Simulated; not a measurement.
# H on a two-dimensional sheet of SnSeS of the 1H type: a line through an energy map

Method: DFT PBE+D3(BJ), scalar-relativistic, plane waves, PAW.

**1. The system as given**

The structure is trigonal, space group P3m1 (No. 156). Conventional cell: a = 3.670 Å, b = 3.670 Å, c = 20.333 Å, α = 90.00°, β = 90.00°, γ = 120.00°. Around Sn (site symmetry 3m) lie 3 S at 2.65 Å and 3 Se at 2.75 Å. S (site symmetry 3m) is surrounded by 1 H at 1.51 Å. Se (site symmetry 3m) is surrounded by 3 Sn at 2.75 Å. H (site symmetry 3m) is surrounded by 1 S at 1.51 Å.

Structure file:

```xyz
4
Lattice="3.6703 0.0000 0.0000 -1.8351 3.1785 0.0000 0.0000 0.0000 20.3330" Properties=species:S:1:pos:R:3 pbc="T T T"
Sn    0.0000    0.0000    5.7468
S     0.0000    2.1190    7.3330
Se    0.0000    2.1190    4.0000
H     0.0000    2.1190    8.8430
```

This is the start of the line's first point, built on a substrate relaxed beforehand with the same method.

**2. What is varied**

Atoms count from 1 in the order of the input.

H is moved along a line over the surface and along the normal, above a rigid substrate.

The axes are (1) position of H4 along the long diagonal of the hexagonal surface cell, from above S2: 9 values from 0.00 to 5.65 Å, periodic; (2) height of H4 above the plane of S2: 8 values from −0.30 to 3.11 Å.

Nothing else is relaxed. Points are written as (first, second).

**3. The run at (0.00 Å, 1.51 Å)**

A dipole layer in the vacuum cancels the field that periodic copies would set up if the slab's two faces differ.

input.yaml

```yaml
crystal:
  lattice:
    - [3.670259754, 0.0, 0.0]
    - [-1.835129877, 3.1785381854, 0.0]
    - [0.0, 0.0, 20.3330043968]
  atoms:
    - { symbol: Sn, position: [0.0, 0.0, 0.2826327887] }
    - { symbol: S, position: [0.3333333333, 0.6666666667, 0.3606453947] }
    - { symbol: Se, position: [0.3333333333, 0.6666666667, 0.1967244939] }
    - { symbol: H, position: [0.3333333333, 0.6666666667, 0.4349088912], spin: 1.0 }
basis:
  ecutwfc: 420
kpoints:
  mp_grid: { grid: [9, 9, 1] }
hamiltonian:
  xc: pbe
  dispersion: d3bj
scf:
  occupations: { method: gaussian, width: 0.05 }
output:
  forces: true
  eigenvalues: true
  populations: true
magnetization:
  spin_polarized: true
efield:
  axis: 3
  dipole_correction: true
  ramp_width: 0.04
```

Command:

```
$ dft run input.yaml --threads 1 --pin off --max-ram 3072MiB --backend cpu --events-out ev --progress --plain --runs-dir out
```

Q: Estimate wall time and peak memory on 1 thread of Arm Neoverse V2, shared host.

About 23 s, with a peak of 0.47 GiB.
